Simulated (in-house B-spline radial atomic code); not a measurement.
# Lv⁺: binding energies from hole states

Aim: binding energies of the shells of Lv⁺, from runs with electrons taken out, set against the orbital energies of the parent.

Method: Dirac-Hartree-Fock, average of configuration, Fermi nucleus, basis-set limit. Code: in-house B-spline radial atomic code version 1.

### 1 Starting point

| Quantity | Value |
| --- | --- |
| element | livermorium (Z = 116) |
| charge | +1 |
| electrons | 115 |
| configuration | [Rn] 5f14 6d10 7s2 7p3 |
| Hamiltonian | Dirac-Coulomb |
| nucleus | Fermi, rms radius 6.123 fm |

Outer shells as boxes (Hund's rule):

[Rn] 5f14 6d10 7s2 7p3
```
[Rn] core
5f [↑↓][↑↓][↑↓][↑↓][↑↓][↑↓][↑↓]
6d [↑↓][↑↓][↑↓][↑↓][↑↓]
7s [↑↓]
7p [↑ ][↑ ][↑ ]
```

The boxes draw the filling by Hund's rule, which heavy ions in jj coupling don't follow; these runs average over all states of the configuration.

The configuration is taken from the isoelectronic series, and need not be the lowest at this charge.

The run's settings:

```ini
Z = 116
electrons = 115.0
configuration = [Rn] 5f14 6d10 7s2 7p3
hamiltonian = dirac
method = hf
spin_polarised = False
nucleus = fermi
rms_radius = 6.122588435307758
mass_number = 293
atomic_mass = 293.204583
speed_of_light = 137.035999084
```

The reference is known from an earlier run: -52206.050686 hartree in all. Up to eight levels, counted from the top:

| orbital | occupation | energy (eV) | <r> (bohr) |
| --- | --- | --- | --- |
| 5f5/2 | 6 | -155.05 | 0.6349 |
| 5f7/2 | 8 | -146.26 | 0.6493 |
| 6p3/2 | 4 | -106.28 | 1.114 |
| 6d3/2 | 4 | -44.796 | 1.352 |
| 6d5/2 | 6 | -39.028 | 1.439 |
| 7s1/2 | 2 | -34.616 | 1.966 |
| 7p1/2 | 1 | -22.190 | 2.271 |
| 7p3/2 | 2 | -13.745 | 3.046 |

### 2 The 5s hole

The settings differ from step 1 so:

```diff
@@ -1,4 +1,4 @@
 Z = 116
-electrons = 115.0
-configuration = [Rn] 5f14 6d10 7s2 7p3
+electrons = 114.0
+configuration = 1s2 2s2 2p6 3s2 3p6 3d10 4s2 4p6 4d10 4f14 5s1 5p6 5d10 5f14 6s2 6p6 6d10 7s2 7p3
 hamiltonian = dirac
```

Main fields of the result record, rounded:

```text
{
  "status": "converged",
  "iterations": 10,
  "energy [hartree]": {"total": -52169.8133016, "kinetic": 77676.5442044, "nuclear": -147301.917941, "coulomb": 18174.3860687, "exact_exchange": -718.825633555},
  "breit [hartree]": {"gaunt": 102.205, "retardation": -10.18471, "frequency_dependence": -2.975149},
  "qed [hartree]": {"uehling": -40.66724, "wichmann_kroll": 2.611975},
  "recoil [hartree]": 0.04418945,
  "orbitals [hartree, bohr; first row names the columns]": [
    ["name", "occ", "eps", "<r>"],
    ["1s1/2", 2.0, -7797.3055, 0.0091517],
    ["2s1/2", 2.0, -1623.6281, 0.037476],
    ["2p1/2", 2.0, -1585.2681, 0.028697],
    ["2p3/2", 4.0, -1095.545, 0.042823],
    ["3s1/2", 2.0, -444.45467, 0.10001],
    ["3p1/2", 2.0, -425.10183, 0.092039],
    ["3p3/2", 4.0, -305.16939, 0.11714],
    ["3d3/2", 4.0, -274.37496, 0.099751],
    ["3d5/2", 6.0, -254.98376, 0.10642],
    ["4s1/2", 2.0, -132.80734, 0.21498],
    ["4p1/2", 2.0, -123.12159, 0.20988],
    ["4p3/2", 4.0, -88.216633, 0.25423],
    ["4d3/2", 4.0, -72.978695, 0.24543],
    ["4d5/2", 6.0, -67.548536, 0.257],
    ["4f5/2", 6.0, -47.623929, 0.23601],
    ["4f7/2", 8.0, -46.026617, 0.24136],
    ["5s1/2", 1.0, -37.895246, 0.42523],
    ["5p1/2", 2.0, -33.11924, 0.42903],
    ["5p3/2", 4.0, -22.906404, 0.5131],
    ["5d3/2", 4.0, -16.264778, 0.53697],
    ["5d5/2", 6.0, -14.814402, 0.56081],
    ["5f5/2", 6.0, -6.6178557, 0.62487],
    ["5f7/2", 8.0, -6.2829288, 0.63859],
    ["6s1/2", 2.0, -8.8467861, 0.84256],
    ["6p1/2", 2.0, -7.0478611, 0.88776],
    ["6p3/2", 4.0, -4.5350878, 1.094],
    ["6d3/2", 4.0, -2.204845, 1.3034],
    ["6d5/2", 6.0, -1.9723061, 1.3816],
    ["7s1/2", 2.0, -1.7117593, 1.8815],
    ["7p1/2", 1.0, -1.2226518, 2.1232],
    ["7p3/2", 2.0, -0.84251626, 2.7354]
  ],
  "sum_r [bohr^k]": {"-1": 1271.142, "1": 60.35307, "2": 73.15757},
  "energy_minus_base [hartree]": 36.2373843
}
```

Run time: 3.4 s. Hardware: 1 thread, shared host.

energy_minus_base is the energy less that of the reference run.

Radial density 4πr²n(r) and radial functions P(r) = rR(r):

| r (bohr) | 4πr²n | 5s1/2 | 7p3/2 |
| --- | --- | --- | --- |
| 0.00140 | 124.4 | 0.3840 | 0.0026 |
| 0.00222 | 171.2 | 0.4203 | 0.0057 |
| 0.00354 | 210.5 | 0.4037 | 0.0123 |
| 0.00563 | 219.9 | 0.2860 | 0.0250 |
| 0.00897 | 194.6 | 0.0229 | 0.0470 |
| 0.0143 | 182.3 | -0.3506 | 0.0767 |
| 0.0227 | 223.7 | -0.5866 | 0.0951 |
| 0.0362 | 224.1 | -0.2497 | 0.0567 |
| 0.0576 | 203.2 | 0.6112 | -0.0620 |
| 0.0917 | 239.3 | 0.5703 | -0.1210 |
| 0.146 | 170.9 | -0.9156 | 0.0721 |
| 0.232 | 177.3 | -0.3938 | 0.1349 |
| 0.370 | 79.21 | 1.7802 | -0.2133 |
| 0.588 | 68.29 | 1.1225 | 0.0139 |
| 0.937 | 29.64 | 0.1319 | 0.3599 |
| 1.49 | 12.45 | 0.0025 | -0.2375 |
| 2.37 | 3.288 | -0.0013 | -0.7125 |
| 3.78 | 0.4571 | -0.0003 | -0.4245 |
| 6.01 | 0.01136 | 0.0000 | -0.0740 |
| 9.57 | 9.809e-06 | 0.0000 | -0.0022 |

Clear maxima of the radial density (full grid of the record): 0.0045, 0.029, 0.092, 0.18 bohr.

### 3 The 5p1/2 hole

In configurations, a minus sign after the shell means j = l − 1/2 and a plus sign j = l + 1/2; the count of electrons follows.

The run's settings:

```ini
Z = 116
electrons = 114.0
configuration = 1s2 2s2 2p6 3s2 3p6 3d10 4s2 4p6 4d10 4f14 5s2 5p-1 5p+4 5d10 5f14 6s2 6p6 6d10 7s2 7p3
hamiltonian = dirac
method = hf
spin_polarised = False
nucleus = fermi
rms_radius = 6.122588435307758
mass_number = 293
atomic_mass = 293.204583
speed_of_light = 137.035999084
```

From the record:

```text
{
  "status": "converged",
  "iterations": 12,
  "energy [hartree]": {"total": -52174.3425316, "kinetic": 77682.4799287, "nuclear": -147312.31091, "coulomb": 18174.6163537, "exact_exchange": -719.127903972},
  "breit [hartree]": {"gaunt": 102.1469, "retardation": -10.18387, "frequency_dependence": -2.980472},
  "qed [hartree]": {"uehling": -40.70897, "wichmann_kroll": 2.61391},
  "recoil [hartree]": 0.04438235,
  "orbitals [hartree, bohr; first row names the columns]": [
    ["name", "occ", "eps", "<r>"],
    ["1s1/2", 2.0, -7797.4296, 0.0091516],
    ["2s1/2", 2.0, -1623.6868, 0.037474],
    ["2p1/2", 2.0, -1585.2561, 0.028698],
    ["2p3/2", 4.0, -1095.5704, 0.042822],
    ["3s1/2", 2.0, -444.48955, 0.099999],
    ["3p1/2", 2.0, -425.0622, 0.092049],
    ["3p3/2", 4.0, -305.17345, 0.11714],
    ["3d3/2", 4.0, -274.36313, 0.099748],
    ["3d5/2", 6.0, -254.98346, 0.10642],
    ["4s1/2", 2.0, -132.85373, 0.21477],
    ["4p1/2", 2.0, -123.05265, 0.21009],
    ["4p3/2", 4.0, -88.227177, 0.25431],
    ["4d3/2", 4.0, -72.946081, 0.24534],
    ["4d5/2", 6.0, -67.549018, 0.25705],
    ["4f5/2", 6.0, -47.601013, 0.23597],
    ["4f7/2", 8.0, -46.020109, 0.24139],
    ["5s1/2", 2.0, -37.650487, 0.42383],
    ["5p1/2", 1.0, -33.263153, 0.43192],
    ["5p3/2", 4.0, -22.996929, 0.51247],
    ["5d3/2", 4.0, -16.166413, 0.53795],
    ["5d5/2", 6.0, -14.839563, 0.56046],
    ["5f5/2", 6.0, -6.5864041, 0.62584],
    ["5f7/2", 8.0, -6.291292, 0.63829],
    ["6s1/2", 2.0, -8.866108, 0.84306],
    ["6p1/2", 2.0, -7.0250464, 0.88797],
    ["6p3/2", 4.0, -4.5421911, 1.0934],
    ["6d3/2", 4.0, -2.1972399, 1.3052],
    ["6d5/2", 6.0, -1.9739393, 1.3809],
    ["7s1/2", 2.0, -1.7145191, 1.8798],
    ["7p1/2", 1.0, -1.3076078, 2.1219],
    ["7p3/2", 2.0, -0.84308996, 2.7336]
  ],
  "sum_r [bohr^k]": {"-1": 1271.234, "1": 60.34569, "2": 73.12675},
  "energy_minus_base [hartree]": 31.7081543
}
```

Wall time 3.6 s (1 thread, shared host).

### 4 The 5p3/2 hole

The run's settings:

```ini
Z = 116
electrons = 114.0
configuration = 1s2 2s2 2p6 3s2 3p6 3d10 4s2 4p6 4d10 4f14 5s2 5p-2 5p+3 5d10 5f14 6s2 6p6 6d10 7s2 7p3
hamiltonian = dirac
method = hf
spin_polarised = False
nucleus = fermi
rms_radius = 6.122588435307758
mass_number = 293
atomic_mass = 293.204583
speed_of_light = 137.035999084
```

From the record:

```text
{
  "status": "converged",
  "iterations": 10,
  "energy [hartree]": {"total": -52184.4175628, "kinetic": 77731.4452089, "nuclear": -147386.132961, "coulomb": 18189.7999076, "exact_exchange": -719.529717932},
  "breit [hartree]": {"gaunt": 102.2478, "retardation": -10.18548, "frequency_dependence": -2.959744},
  "qed [hartree]": {"uehling": -40.73149, "wichmann_kroll": 2.615601},
  "recoil [hartree]": 0.04420365,
  "orbitals [hartree, bohr; first row names the columns]": [
    ["name", "occ", "eps", "<r>"],
    ["1s1/2", 2.0, -7796.9704, 0.0091517],
    ["2s1/2", 2.0, -1623.3956, 0.037475],
    ["2p1/2", 2.0, -1585.0023, 0.028697],
    ["2p3/2", 4.0, -1095.2835, 0.042824],
    ["3s1/2", 2.0, -444.24887, 0.10001],
    ["3p1/2", 2.0, -424.87068, 0.092041],
    ["3p3/2", 4.0, -304.93059, 0.11715],
    ["3d3/2", 4.0, -274.14368, 0.099754],
    ["3d5/2", 6.0, -254.74939, 0.10642],
    ["4s1/2", 2.0, -132.64394, 0.21484],
    ["4p1/2", 2.0, -122.92431, 0.20991],
    ["4p3/2", 4.0, -88.017981, 0.25469],
    ["4d3/2", 4.0, -72.789856, 0.24557],
    ["4d5/2", 6.0, -67.357078, 0.25717],
    ["4f5/2", 6.0, -47.427167, 0.23617],
    ["4f7/2", 8.0, -45.827132, 0.24152],
    ["5s1/2", 2.0, -37.599288, 0.42371],
    ["5p1/2", 2.0, -33.15684, 0.42916],
    ["5p3/2", 3.0, -22.950432, 0.51496],
    ["5d3/2", 4.0, -16.216545, 0.53762],
    ["5d5/2", 6.0, -14.700455, 0.56198],
    ["5f5/2", 6.0, -6.578713, 0.62667],
    ["5f7/2", 8.0, -6.2231863, 0.64099],
    ["6s1/2", 2.0, -8.8469133, 0.84449],
    ["6p1/2", 2.0, -7.041943, 0.88877],
    ["6p3/2", 4.0, -4.5300767, 1.0933],
    ["6d3/2", 4.0, -2.204781, 1.3042],
    ["6d5/2", 6.0, -1.9690271, 1.3833],
    ["7s1/2", 2.0, -1.7132248, 1.8811],
    ["7p1/2", 1.0, -1.2221792, 2.1241],
    ["7p3/2", 2.0, -0.84190649, 2.7373]
  ],
  "sum_r [bohr^k]": {"-1": 1271.871, "1": 60.33299, "2": 73.20417},
  "energy_minus_base [hartree]": 21.6331231
}
```

Run time: 3.3 s. Hardware: 1 thread, shared host.

### 5 The 5d3/2 hole

The run's settings:

```ini
Z = 116
electrons = 114.0
configuration = 1s2 2s2 2p6 3s2 3p6 3d10 4s2 4p6 4d10 4f14 5s2 5p6 5d-3 5d+6 5f14 6s2 6p6 6d10 7s2 7p3
hamiltonian = dirac
method = hf
spin_polarised = False
nucleus = fermi
rms_radius = 6.122588435307758
mass_number = 293
atomic_mass = 293.204583
speed_of_light = 137.035999084
```

From the record:

```text
{
  "status": "converged",
  "iterations": 10,
  "energy [hartree]": {"total": -52191.1095931, "kinetic": 77738.984595, "nuclear": -147402.921285, "coulomb": 18192.9478624, "exact_exchange": -720.120765348},
  "breit [hartree]": {"gaunt": 102.2781, "retardation": -10.19418, "frequency_dependence": -2.972877},
  "qed [hartree]": {"uehling": -40.73122, "wichmann_kroll": 2.615624},
  "recoil [hartree]": 0.04423464,
  "orbitals [hartree, bohr; first row names the columns]": [
    ["name", "occ", "eps", "<r>"],
    ["1s1/2", 2.0, -7796.8485, 0.0091518],
    ["2s1/2", 2.0, -1623.3513, 0.037476],
    ["2p1/2", 2.0, -1584.9191, 0.028698],
    ["2p3/2", 4.0, -1095.26, 0.042824],
    ["3s1/2", 2.0, -444.22512, 0.1],
    ["3p1/2", 2.0, -424.82988, 0.092041],
    ["3p3/2", 4.0, -304.91317, 0.11714],
    ["3d3/2", 4.0, -274.09128, 0.099762],
    ["3d5/2", 6.0, -254.72548, 0.10642],
    ["4s1/2", 2.0, -132.62468, 0.21482],
    ["4p1/2", 2.0, -122.86551, 0.20994],
    ["4p3/2", 4.0, -88.012655, 0.25444],
    ["4d3/2", 4.0, -72.716265, 0.24586],
    ["4d5/2", 6.0, -67.3323, 0.25719],
    ["4f5/2", 6.0, -47.375814, 0.23616],
    ["4f7/2", 8.0, -45.795259, 0.24155],
    ["5s1/2", 2.0, -37.664861, 0.42403],
    ["5p1/2", 2.0, -33.037403, 0.42899],
    ["5p3/2", 4.0, -22.925663, 0.51306],
    ["5d3/2", 3.0, -16.199573, 0.5405],
    ["5d5/2", 6.0, -14.773943, 0.56162],
    ["5f5/2", 6.0, -6.4815814, 0.62861],
    ["5f7/2", 8.0, -6.2425132, 0.64073],
    ["6s1/2", 2.0, -8.8505454, 0.84429],
    ["6p1/2", 2.0, -7.0197336, 0.89005],
    ["6p3/2", 4.0, -4.5383953, 1.0945],
    ["6d3/2", 4.0, -2.1945754, 1.3048],
    ["6d5/2", 6.0, -1.9720518, 1.3825],
    ["7s1/2", 2.0, -1.7135893, 1.881],
    ["7p1/2", 1.0, -1.2204478, 2.126],
    ["7p3/2", 2.0, -0.84276859, 2.735]
  ],
  "sum_r [bohr^k]": {"-1": 1272.015, "1": 60.32129, "2": 73.18248},
  "energy_minus_base [hartree]": 14.9410928
}
```

Wall time 3.2 s (1 thread, shared host).

(Continued in part 2 of 2.)
